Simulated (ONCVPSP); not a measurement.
# Tb, ONCV: a sweep of the debl of the p channel

One potential is built and tested. Then the debl of the p channel is changed, to learn what it costs or gains.

The numbers are computed with ONCVPSP 4.0.1 (PBEsol, scalar-relativistic, spin-unpolarised reference atom).

3 further runs of the same task are left out: 3 that didn't finish.

### Step 1. The atom and the settings

Typed settings, in words:

| Property | Result |
| --- | --- |
| element | terbium (Tb, Z = 65) |
| type | optimised norm-conserving Vanderbilt (ONCV) |
| frozen core | [Kr] 4d10 4f8 |
| valence charge | 11 |
| reference configuration | 5s2 5p6 5d1 6s1 (charge +1) |
| partial waves | 5s+6s: rc 2.30 bohr, ncon 5, nbas 9, qcut 5.1 1/bohr, 2 projectors; 5p: rc 1.80 bohr, ncon 3, nbas 6, qcut 6 1/bohr, 2 projectors, debl 0.35 Ha; 5d: rc 1.80 bohr, ncon 4, nbas 8, qcut 6.2 1/bohr, local; f scattering state at 0.43 Ha: rc 2.15 bohr, ncon 3, nbas 8, qcut 4.5 1/bohr, 2 projectors, debl 3.5 Ha |
| local potential | the d channel |
| core correction | polynomial model core, fcfact 0.55 |

An earlier all-electron run gives the scale for the radii.

All-electron outer shells of the reference configuration (PBEsol, scalar-relativistic, ld1.x):

| shell | level (eV) | outermost node (bohr) | outermost maximum (bohr) |
| --- | --- | --- | --- |
| 5s | -57.72 | 0.64 | 1.18 |
| 5p | -34.31 | 0.69 | 1.33 |
| 4f | -15.42 | – | 0.55 |
| 6s | -9.42 | 1.57 | 3.16 |
| 5d | -8.37 | 0.77 | 1.89 |
| 6p | -5.75 | 1.87 | 4.01 |

### Step 2. Generation of the first potential

Tb.dat reads:

```
# ATOM AND REFERENCE CONFIGURATION
# atsym  z   nc   nv     iexc    psfile
  Tb 65.00   10    4  -116133      upf
#
#   n    l    f
    1    0    2.00
    2    0    2.00
    2    1    6.00
    3    0    2.00
    3    1    6.00
    3    2   10.00
    4    0    2.00
    4    1    6.00
    4    2   10.00
    4    3    8.00
    5    0    2.00
    5    1    6.00
    5    2    1.00
    6    0    1.00
#
# PSEUDOPOTENTIAL AND OPTIMIZATION
# lmax
    3
#
#   l,   rc,      ep,       ncon, nbas, qcut
    0    2.30    0.00    5    9    5.10
    1    1.80    0.00    3    6    6.00
    2    1.80    0.00    4    8    6.20
    3    2.15    0.43    3    8    4.50
#
# LOCAL POTENTIAL
# lloc, lpopt,  rc(5),   dvloc0
    2    5    1.80    0.00
#
# VANDERBILT-KLEINMAN-BYLANDER PROJECTORs
# l, nproj, debl
    0    2    3.20
    1    2    0.35
    2    0    3.30
    3    2    3.50
#
# MODEL CORE CHARGE
# icmod, fcfact, rcfact
    1    0.55    0.00
#
# LOG DERIVATIVE ANALYSIS
# epsh1, epsh2, depsh
   -4.00    5.00    0.02
#
# OUTPUT GRID
# rlmax, drl
    6.00    0.01
#
# TEST CONFIGURATIONS
# ncnf
    4
# nvcnf
#   n    l    f
    4
    5    0    2.00
    5    1    6.00
    5    2    1.00
    6    0    2.00
#
    4
    5    0    2.00
    5    1    6.00
    5    2    1.00
    6    0    0.00
#
    4
    5    0    2.00
    5    1    6.00
    5    2    0.00
    6    0    0.00
#
    5
    5    0    2.00
    5    1    6.00
    5    2    1.00
    6    0    1.00
    6    1    1.00
#
```

Command:

```console
oncvpsp.x < Tb.dat > Tb.out
```

The output, Tb.out (without the consistency checks and plot data):

```text
ONCVPSP  (Optimized Norm-Conservinng Vanderbilt PSeudopotential)
scalar-relativistic version 4.0.1

#   n    l    f        energy (Ha)
    1    0    2.00    -1.9055906E+03
    2    0    2.00    -3.1630855E+02
    2    1    6.00    -2.8114146E+02
    3    0    2.00    -7.0557444E+01
    3    1    6.00    -5.9714608E+01
    3    2   10.00    -4.5582934E+01
    4    0    2.00    -1.4367290E+01
    4    1    6.00    -1.0792321E+01
    4    2   10.00    -5.8862155E+00
    4    3    8.00    -5.6662435E-01
    5    0    2.00    -2.1212478E+00
    5    1    6.00    -1.2610681E+00
    5    2    1.00    -3.0765172E-01
    6    0    1.00    -3.4638656E-01

Reference configufation results
  iterations    33
  all-electron total energy (Ha)   -1.17046128D+04

Begin loop to  construct optimized pseudo wave functions
and semi-local pseudopoentials for all angular momenta

Calculating optimized projector #   1

 for l=   0

    Fraction of norm inside rc  0.974282
    Optimizing pswf for qcut=   5.11 a_B^-1,  ecut=  13.04 Ha
    Residual kinetic energy error=  5.23D-05 Ha

    Energy error per electron        Cutoff
         Ha          eV             Ha
         0.01000     0.27211        6.93
         0.00100     0.02721       10.11
         0.00010     0.00272       12.27
         0.00001     0.00027       37.55

Calculating optimized projector #   2

 for l=   0

    Fraction of norm inside rc  0.110261
    Optimizing pswf for qcut=   5.11 a_B^-1,  ecut=  13.04 Ha
    Residual kinetic energy error=  4.89D-05 Ha

    Energy error per electron        Cutoff
         Ha          eV             Ha
         0.01000     0.27211        3.81
         0.00100     0.02721        9.57
         0.00010     0.00272       12.22
         0.00001     0.00027       26.76

WARNING wellstate: negative energy specified for n= 6 l=  1
WARNING scattering state with energy  0.25000000
WARNING will be used for the first projector

   Wellstate for l =  1  n =  6
     eigenvalue =   0.2500
     asymptotic potential =   0.7500
     half-point radius =  3.0791

Calculating optimized projector #   1

 for l=   1

    Fraction of norm inside rc  0.730652
    Optimizing pswf for qcut=   5.99 a_B^-1,  ecut=  17.96 Ha
    Residual kinetic energy error=  5.04D-05 Ha

    Energy error per electron        Cutoff
         Ha          eV             Ha
         0.01000     0.27211        5.71
         0.00100     0.02721       13.30
         0.00010     0.00272       16.87
         0.00001     0.00027       38.64

Calculating optimized projector #   2

 for l=   1

    Fraction of norm inside rc  0.115118
    Optimizing pswf for qcut=   5.99 a_B^-1,  ecut=  17.96 Ha
    Residual kinetic energy error=  7.09D-05 Ha

    Energy error per electron        Cutoff
         Ha          eV             Ha
         0.01000     0.27211        5.50
         0.00100     0.02721       13.35
         0.00010     0.00272       17.38
         0.00001     0.00027       31.72

Calculating optimized projector #   1

 for l=   2

    Fraction of norm inside rc  0.272646
    Optimizing pswf for qcut=   6.20 a_B^-1,  ecut=  19.23 Ha
    Residual kinetic energy error=  4.71D-06 Ha

    Energy error per electron        Cutoff
         Ha          eV             Ha
         0.01000     0.27211        6.34
         0.00100     0.02721        8.70
         0.00010     0.00272       10.83
         0.00001     0.00027       17.14

   Wellstate for l =  3  n =  5
     eigenvalue =   0.4300
     asymptotic potential =   0.9300
     half-point radius =  4.0875

   Wellstate for l =  3  n =  7
     eigenvalue =   3.9300
     asymptotic potential =   4.4300
     half-point radius =  3.4496

Calculating optimized projector #   1

 for l=   3

    Fraction of norm inside rc  0.119652
    Optimizing pswf for qcut=   4.50 a_B^-1,  ecut=  10.14 Ha
    Residual kinetic energy error=  3.17D-03 Ha

    Energy error per electron        Cutoff
         Ha          eV             Ha
         0.01000     0.27211        7.65
         0.00100     0.02721       28.43
         0.00010     0.00272       76.80

Calculating optimized projector #   2

 for l=   3

    Fraction of norm inside rc  0.173429
    Optimizing pswf for qcut=   4.50 a_B^-1,  ecut=  10.14 Ha
    Residual kinetic energy error=  1.79D-01 Ha

    Energy error per electron        Cutoff
         Ha          eV             Ha
         0.01000     0.27211       73.61
         0.00100     0.02721      119.57

Construct Vanderbilt / Kleinmman-Bylander projectors

B matrix Hermiticity error, ll=   0
   1   2    1.7097E-04

  Orthonormal projector coefficients  2.7018E+00 -1.3155E-01

B matrix Hermiticity error, ll=   1
   1   2    1.8502E-04

  Orthonormal projector coefficients  2.1613E+00 -1.2612E-01

B matrix Hermiticity error, ll=   3
   1   2   -1.8926E-04

  Orthonormal projector coefficients -1.9167E+01  2.1917E+00

Model core correction analysis
  based on d2Exc/dn_idn_j

d2excae - all-electron derivatives

   -2.550806D-02   -2.221049D-02   -8.643688D-03   -1.352524D-03
   -2.229453D-02   -2.206410D-02   -1.084447D-02   -1.161973D-03
   -9.092023D-03   -1.154252D-02   -8.434511D-03   -8.978239D-04
   -1.775016D-03   -1.981471D-03   -1.761076D-03   -4.556833D-04

d2excps - pseudofunction derivatives with no core correction

   -4.276459D-02   -3.090259D-02   -1.072848D-02   -3.085428D-03
   -3.100129D-02   -2.884623D-02   -1.298585D-02   -1.850929D-03
   -1.125086D-02   -1.379909D-02   -9.500126D-03   -1.051882D-03
   -3.578410D-03   -2.805501D-03   -2.057536D-03   -6.617803D-04

rms 2nd derivative error    5.714721E-03

Polynomial model core charge

d2excps - pseudofunction derivatives with core correction

   -2.211466D-02   -2.025289D-02   -8.417804D-03   -1.177191D-03
   -2.033674D-02   -2.167638D-02   -1.101431D-02   -1.027195D-03
   -8.866020D-03   -1.171235D-02   -8.524443D-03   -8.886533D-04
   -1.599581D-03   -1.846655D-03   -1.752052D-03   -4.404208D-04

rms 2nd derivative error    1.106704E-03

Pseudoatom total energy  -37.879783

Diagnostic tests using Vanderbilt-Kleinman-Bylander pseudopotentials
  1 or more projectors used as specified by nproj input data

   l    rcore       rmatch      e in        delta e   norm test  slope test

   0   2.3046236   2.3745970  -2.1212478   0.0000002   1.0001969   1.0001857
   0   2.3046236   2.3745970  -0.3463866   0.0000010   1.0000146   1.0000126

   1   1.8033615   1.8581155  -1.2610681   0.0000192   1.0001217   1.0001633
   1   1.8033615   1.8581155   0.2500000  -0.0000039   1.0002701   1.0002701

   2   1.8033615   1.8581155  -0.3076517   0.0000041   1.0000071   1.0000663

   3   2.1578548   2.2233719   0.4300000  -0.0010952   1.0000860   1.0000860
   3   2.1578548   2.2233719   3.9300000  -0.0027217   1.0015119   1.0015119

 Testing for bound ghosts
   n   l    E NL Schr. Eq   E Basis Diag.   E Cutoff

   1   0       -2.121248       -2.121247     66.19
   2   0       -0.346386       -0.335655     66.19

   2   1       -1.261049       -1.260991     47.59

   4   3       -0.040144        0.159403     82.68

 Testing for highly-localized positive-energy ghosts
       l    <radius>/rc     E Basis Diag.   E Cutoff

Test configuration 0

   n   l     f        eae           eps        diff
   1   0  2.0000-1905.59061245
   2   0  2.0000 -316.30854960
   2   1  6.0000 -281.14146397
   3   0  2.0000  -70.55744400
   3   1  6.0000  -59.71460797
   3   2 10.0000  -45.58293430
   4   0  2.0000  -14.36729013
   4   1  6.0000  -10.79232119
   4   2 10.0000   -5.88621547
   4   3  8.0000   -0.56662435
   5   0  2.0000   -2.12124782   -2.12124763    1.93D-07
   5   1  6.0000   -1.26106810   -1.26104894    1.92D-05
   5   2  1.0000   -0.30765172   -0.30764761    4.11D-06
   6   0  1.0000   -0.34638656   -0.34638557    9.87D-07

    Total energies and differences
      AE_ref= -1.17046128D+04  AE_tst= -1.17046128D+04  dif=  0.00D+00
      PS_ref= -3.78797834D+01  PS_tst= -3.78797834D+01  dif= -2.84D-14
      PSP excitation error=  2.84D-14

Test configuration 1

   n   l     f        eae           eps        diff
   1   0  2.0000-1905.35335039
   2   0  2.0000 -316.07245909
   2   1  6.0000 -280.90530196
   3   0  2.0000  -70.32169210
   3   1  6.0000  -59.47884772
   3   2 10.0000  -45.34718712
   4   0  2.0000  -14.13143911
   4   1  6.0000  -10.55645052
   4   2 10.0000   -5.65036269
   4   3  8.0000   -0.33090582
   5   0  2.0000   -1.88523840   -1.88327694    1.96D-03
   5   1  6.0000   -1.02536119   -1.02434670    1.01D-03
   5   2  1.0000   -0.08988127   -0.08969265    1.89D-04
   6   0  2.0000   -0.15494944   -0.15481455    1.35D-04

    Total energies and differences
      AE_ref= -1.17046128D+04  AE_tst= -1.17048616D+04  dif= -2.49D-01
      PS_ref= -3.78797834D+01  PS_tst= -3.81285681D+01  dif= -2.49D-01
      PSP excitation error= -3.93D-05

Test configuration 2

   n   l     f        eae           eps        diff
   1   0  2.0000-1905.86865515
   2   0  2.0000 -316.58481592
   2   1  6.0000 -281.41785195
   3   0  2.0000  -70.83281461
   3   1  6.0000  -59.98999639
   3   2 10.0000  -45.85835753
   4   0  2.0000  -14.64287827
   4   1  6.0000  -11.06797774
   4   2 10.0000   -6.16190809
   4   3  8.0000   -0.84196350
   5   0  2.0000   -2.39700708   -2.40142042   -4.41D-03
   5   1  6.0000   -1.53510341   -1.53777792   -2.67D-03
   5   2  1.0000   -0.55642524   -0.55755376   -1.13D-03

    Total energies and differences
      AE_ref= -1.17046128D+04  AE_tst= -1.17041641D+04  dif=  4.49D-01
      PS_ref= -3.78797834D+01  PS_tst= -3.74305941D+01  dif=  4.49D-01
      PSP excitation error= -4.73D-04

Test configuration 3

   n   l     f        eae           eps        diff
   1   0  2.0000-1906.28922362
   2   0  2.0000 -317.00732399
   2   1  6.0000 -281.84046151
   3   0  2.0000  -71.25064831
   3   1  6.0000  -60.40788979
   3   2 10.0000  -46.27701165
   4   0  2.0000  -15.06092321
   4   1  6.0000  -11.48643241
   4   2 10.0000   -6.58107898
   4   3  8.0000   -1.25948845
   5   0  2.0000   -2.81288076   -2.82718095   -1.43D-02
   5   1  6.0000   -1.93968270   -1.95086797   -1.12D-02

    Total energies and differences
      AE_ref= -1.17046128D+04  AE_tst= -1.17034351D+04  dif=  1.18D+00
      PS_ref= -3.78797834D+01  PS_tst= -3.66979259D+01  dif=  1.18D+00
      PSP excitation error= -4.15D-03

Test configuration 4

   n   l     f        eae           eps        diff
   1   0  2.0000-1905.40258682
   2   0  2.0000 -316.12121216
   2   1  6.0000 -280.95405355
   3   0  2.0000  -70.37032772
   3   1  6.0000  -59.52748291
   3   2 10.0000  -45.39582432
   4   0  2.0000  -14.18023480
   4   1  6.0000  -10.60526551
   4   2 10.0000   -5.69918686
   4   3  8.0000   -0.37970141
   5   0  2.0000   -1.93455085   -1.93415675    3.94D-04
   5   1  6.0000   -1.07413496   -1.07388131    2.54D-04
   5   2  1.0000   -0.12789131   -0.12782056    7.08D-05
   6   0  1.0000   -0.18245413   -0.18240858    4.55D-05
   6   1  1.0000   -0.07072404   -0.07071098    1.31D-05

    Total energies and differences
      AE_ref= -1.17046128D+04  AE_tst= -1.17047524D+04  dif= -1.40D-01
      PS_ref= -3.78797834D+01  PS_tst= -3.80194156D+01  dif= -1.40D-01
      PSP excitation error=  2.97D-05
```

Wall time 6.5 s (1 thread, shared host).

The projector energies used in the p channel were -1.261, 0.250 Ha; the program set a typed value aside.

Partial waves on a coarse radial grid (AE all-electron, PS pseudo):

```csv
r (bohr),5s AE,5s PS
0.115,0.0980,0.1168
0.230,0.2290,0.2341
0.345,-0.3904,0.3520
0.460,-0.5410,0.4694
0.575,-0.2445,0.5836
0.690,0.1906,0.6899
0.805,0.5741,0.7820
0.920,0.8397,0.8540
1.035,0.9861,0.9012
1.150,1.0365,0.9210
1.265,1.0188,0.9133
1.380,0.9578,0.8799
1.495,0.8724,0.8243
1.610,0.7764,0.7517
1.725,0.6788,0.6687
1.840,0.5854,0.5823
1.955,0.4993,0.4987
2.070,0.4221,0.4220
2.185,0.3544,0.3543
2.300,0.2957,0.2956
2.415,0.2455,0.2455
2.530,0.2030,0.2030
2.645,0.1673,0.1672
2.760,0.1374,0.1374
2.875,0.1126,0.1126
2.990,0.0921,0.0920
```

Densities times 4π (e/bohr³); a dash where the program caps the true core:

```csv
r (bohr),pseudo valence,true core,model core
0.115,2.276,–,54.63
0.345,2.977,–,51.35
0.575,4.109,–,39.25
0.805,5.034,36.77,21.72
1.035,5.104,8.53,8.062
1.265,4.232,2.39,2.39
1.495,2.907,0.8292,0.8292
1.725,1.712,0.3346,0.3346
1.955,0.9367,0.148,0.148
2.185,0.5151,0.06937,0.06937
2.415,0.2964,0.03385,0.03385
2.645,0.1822,0.01704,0.01704
2.875,0.1199,0.008804,0.008804
```

### Step 3. The configuration tests of the same run

Excitation and ionisation energies from 5s2 5p6 5d1 6s1, with the error of the potential.

| valence configuration | charge | ΔE all-electron (eV) | error AE − PS (meV) |
| --- | --- | --- | --- |
| 5s2 5p6 5d1 6s2 | 0 | -6.771 | -1.1 |
| 5s2 5p6 5d1 6s0 | +2 | 12.210 | -13 |
| 5s2 5p6 5d0 6s0 | +3 | 32.047 | -113 |
| 5s2 5p6 5d1 6s1 6p1 | 0 | -3.799 | +0.8 |

### Step 4. Does it scatter like the atom?

Taken from the files of the generation run. The phase is arctan(r·R′/R) of the radial function R, unwrapped, with energies in Ha. A pole is an energy at which the radial function vanishes at the test radius. The pseudo phase is shifted by a multiple of π to meet the all-electron one at the reference energy. Levels narrower than the energy grid can be missing from the poles. 

| channel | radius (bohr) | reference (Ha) | poles AE | poles PS | window around the reference with phases within 0.05 rad (Ha) | largest difference near zero (rad) |
| --- | --- | --- | --- | --- | --- | --- |
| s | 2.33 | -0.35 | -1.98, 2.71 | -1.98, 2.52 | below 3.2 | 0.003 |
| p | 1.83 | -1.26 | -0.08 | -0.08 | below 3.0 | 0.000 |
| d | 1.83 | -0.31 | 1.95 | 1.86 | below 3.3 | 0.002 |
| f | 2.18 | 0.43 | -0.51, 2.89 | 2.63 | 0.0 to 0.7 | 0.177 |

Phases (rad) along the scan:

```csv
E (Ha),f AE,f PS,p AE,p PS
-3.98,1.383,-1.746,1.224,1.224
-3.50,1.369,-1.756,1.157,1.157
-3.02,1.351,-1.769,1.042,1.041
-2.54,1.327,-1.786,0.793,0.793
-2.06,1.295,-1.806,0.112,0.112
-1.58,1.246,-1.835,-0.871,-0.871
-1.10,1.145,-1.876,-1.287,-1.287
-0.62,-0.571,-1.942,-1.461,-1.461
-0.14,-1.999,-2.070,-1.560,-1.560
0.34,-2.402,-2.406,-1.633,-1.633
0.82,-3.409,-3.494,-1.698,-1.698
1.30,-4.206,-4.308,-1.769,-1.769
1.78,-4.480,-4.551,-1.862,-1.863
2.26,-4.608,-4.659,-2.012,-2.017
2.74,-4.690,-4.726,-2.324,-2.346
3.22,-4.758,-4.779,-3.067,-3.148
3.70,-4.833,-4.837,-3.892,-3.960
4.18,-4.945,-4.964,-4.250,-4.293
4.66,-5.221,-7.428,-4.411,-4.443
```

### Step 5. Plane-wave cutoff and ghosts

Read off the output, the cutoffs (Ha) at which the residual kinetic energy of the hardest occupied pseudo-wave falls to 1 and 0.1 mHa per electron: 13 Ha and 17 Ha.

The program's own ghost test: no bound ghost flagged; no localised positive-energy state flagged.

Cutoff (Ha) at which the first wave of each channel reaches a given error (Ha per electron):

```csv
error,s,p,d,f
1.0e-02,6.9,5.7,6.3,7.6
3.2e-03,8.7,10.7,7.6,10.2
1.0e-03,10.1,13.3,8.7,28.4
3.2e-04,11.2,15.1,9.7,58.8
1.0e-04,12.3,16.9,10.8,76.8
3.2e-05,17.2,23.3,12.2,102.6
```

(Continued in part 2 of 3.)
